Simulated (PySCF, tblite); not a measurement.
# C5H12AlAs: geometry, infrared bands and NMR shifts

Wanted: the infrared bands and NMR shifts of C5H12AlAs (`C=CC[CH2][Al]([CH3])[AsH2]`), by calculation.

The runs use tblite 0.8.0 and PySCF 2.14.0, with density-fitted response routines of our own; the level of theory stands in each step. All values are computed, except where a source is named. Atoms are numbered from 0 throughout.

### Step 1. The starting structure

19 atoms, charge 0, multiplicity 1; geometry from: force field or distance geometry start.

Bonds of the start (Å): C0–C1 1.32, C1–C2 1.51, C2–C3 1.53, C3–Al4 2.01, Al4–C5 2.00, Al4–As6 2.46, C0–H7 1.11, C0–H8 1.09, C1–H9 1.09, C2–H10 1.09, C2–H11 1.10, C3–H12 1.10, C3–H13 1.11, C5–H14 1.11, C5–H15 1.12, C5–H16 1.12, As6–H17 1.55, As6–H18 1.54.

### Step 2. Relaxing the molecule with GFN2-xTB

Job settings and geometry (Å):

```
{"job": {"kind": "relax", "xc": "GFN2-xTB", "basis": "xTB"}, "charge": 0, "multiplicity": 1}
C     -3.043300    -1.011700     0.352700
C     -1.736300    -0.849200     0.387200
C     -1.238000     0.381600     1.103800
C     -0.455700     1.204200     0.082700
Al     1.092900     0.092500    -0.552300
C      2.259300     0.928200    -1.945100
As     2.263400    -1.154500     1.212700
H     -3.720100    -0.263700     0.812500
H     -3.518100    -1.868800    -0.126900
H     -1.040400    -1.567400    -0.037700
H     -0.544700     0.055700     1.876800
H     -2.107000     0.922700     1.507700
H     -0.146100     2.167500     0.504300
H     -1.123400     1.274900    -0.798800
H      2.475900     0.146800    -2.704400
H      3.203900     1.322000    -1.492200
H      1.688700     1.723300    -2.493900
H      1.905600    -2.653600     1.029700
H      3.773700    -0.841500     1.273900
```

Launch:

```bash
> OMP_NUM_THREADS=1 python probes_run.py task.json out
```

The driver reads the jobs from task.json and runs them one after another.

**Question.** This job is followed by: GFN2-xTB harmonic vibrations, gas phase; GIAO PBE0/pcSseg-1 NMR shielding, non-relativistic, gas phase. What will the session give for the following? strongest single infrared mode (GFN2-xTB); zero-point energy (GFN2-xTB); ¹³C shifts against TMS (PBE0/pcSseg-1); ¹H shifts against TMS (PBE0/pcSseg-1, means over atoms taken as alike); ²⁷Al shifts against AlH4- (PBE0/pcSseg-1); ⁷⁵As shifts against AsH3 (PBE0/pcSseg-1); surface potential, least and greatest.

As calculated:

| quantity | value |
| --- | --- |
| strongest single infrared mode (GFN2-xTB) | 1789 cm⁻¹, 643 km/mol |
| zero-point energy (GFN2-xTB) | 89.1 kcal/mol |
| ¹³C shifts against TMS (PBE0/pcSseg-1) | 152.8, 118.4, 37.0, 24.8, 2.4 ppm |
| ¹H shifts against TMS (PBE0/pcSseg-1, means over atoms taken as alike) | 5.77, 5.39, 5.09, 2.78, 1.00, 0.90, 0.30 ppm |
| ²⁷Al shifts against AlH4- (PBE0/pcSseg-1) | 273.4 ppm |
| ⁷⁵As shifts against AsH3 (PBE0/pcSseg-1) | -92 ppm |
| surface potential, least and greatest | -0.66 V and 2.55 V |

**Reading.** Over 116 steps the energy fell by 1.344 eV; of the close pairs, As6–H17 changed most, 1.552 to 1.518 Å. The lowest mode is imaginary (38i cm⁻¹), so the xTB geometry is not a minimum. The strongest single mode, at 1789 cm⁻¹, moves mainly H17. Unscaled tight-binding wavenumbers are off by several per cent, some by more. Its intensities can rank the bands wrongly. C1 (alkene CH) lies farthest downfield among carbon, at 152.8 ppm; an sp2 carbon of a C=C bond. The most deshielded hydrogen is H9 (hydrogen on an alkene CH), at 5.77 ppm: attached to an sp2 carbon and in the plane of the double bond. At PBE0/pcSseg-1: The widest tensor belongs to As6: span 460 ppm, with a paramagnetic part of -800 ppm. By nearest atom (PBE0/pcSseg-1), the HOMO sits on As6 46 %; Al4 17 % and the LUMO on Al4 50 %; H9 9 %. Spin-orbit coupling is left out, which matters for shieldings and couplings at and beside the heavy atoms.

Wall times with 19 atoms in the input: PBE0/pcSseg-1 NMR shielding in PySCF, 95 s, on one thread of Arm Neoverse N1. The hosts were shared with other jobs.
